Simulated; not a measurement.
# CsK2SbF6: the cost of one run

Computed with an electronic-structure code (DFT PBE, scalar-relativistic, plane waves, PAW, unless a step's input says otherwise).

**1. The system as given**

Symmetry: Fm-3m, No. 225, cubic system. Conventional cell: a = 9.988 Å, b = 9.988 Å, c = 9.988 Å, α = 90.00°, β = 90.00°, γ = 90.00°. Around K (site symmetry -43m) lie 12 F at 3.54 Å. Cs (site symmetry m-3m) has 6 F at 2.80 Å as nearest neighbours. Around Sb (site symmetry m-3m) lie 6 F at 2.20 Å. F (site symmetry 4mm) has 1 Sb at 2.20 Å and 1 Cs at 2.80 Å as nearest neighbours.

As a file:

```cif
data_structure
_symmetry_space_group_name_H-M 'Fm-3m'
_symmetry_Int_Tables_number 225
_cell_length_a 9.9884
_cell_length_b 9.9884
_cell_length_c 9.9884
_cell_angle_alpha 90.000
_cell_angle_beta 90.000
_cell_angle_gamma 90.000
_cell_volume 996.53
loop_
_atom_site_label
_atom_site_type_symbol
_atom_site_symmetry_multiplicity
_atom_site_Wyckoff_symbol
_atom_site_fract_x
_atom_site_fract_y
_atom_site_fract_z
_atom_site_occupancy
K1 K 8 c 0.25000 0.25000 0.75000 1
Cs1 Cs 4 b 0.50000 0.00000 0.00000 1
Sb1 Sb 4 a 0.00000 0.00000 0.00000 1
F1 F 24 e 0.22011 0.00000 0.00000 1
```

The structure comes from the Materials Project (structure only).

**2. Another functional, on a distorted cell: PBEsol**

The change: strain xx, yy, zz, yz, xz, xy = +1.8, +1.8, +1.8, +0.0, +0.0, +0.0 %; atoms moved by 0.25 Å root mean square, at most 0.32 Å.

input.yaml

```yaml
crystal:
  lattice:
    - [0.0, 5.0817635889, 5.0817635889]
    - [5.0817635889, 0.0, 5.0817635889]
    - [5.0817635889, 5.0817635889, 0.0]
  atoms:
    - { symbol: K, position: [0.75, 0.75, 0.75] }
    - { symbol: K, position: [0.25, 0.25, 0.25] }
    - { symbol: Cs, position: [0.5, 0.5, 0.5] }
    - { symbol: Sb, position: [0.0, 0.0, 0.0] }
    - { symbol: F, position: [0.7475777535, 0.2524222465, 0.2524222465] }
    - { symbol: F, position: [0.2524222465, 0.2524222465, 0.7475777535] }
    - { symbol: F, position: [0.2524222465, 0.7475777535, 0.7475777535] }
    - { symbol: F, position: [0.2524222465, 0.7475777535, 0.2524222465] }
    - { symbol: F, position: [0.7475777535, 0.2524222465, 0.7475777535] }
    - { symbol: F, position: [0.7475777535, 0.7475777535, 0.2524222465] }
basis:
  ecutwfc: 420
kpoints:
  mp_grid: { grid: [4, 4, 4] }
hamiltonian:
  xc: pbesol
scf:
  occupations: { method: gaussian, width: 0.02 }
output:
  forces: true
  stress: true
  eigenvalues: true
  populations: true
```

Command:

```console
> dft run input.yaml --threads 2 --pin off --max-ram 2662MiB --backend cpu --events-out ev --progress --plain --runs-dir out
```

What time and memory should one allow on 2 threads of an x86-64 CPU, shared host?

About 9.6 s, with a peak of 0.6 GiB.
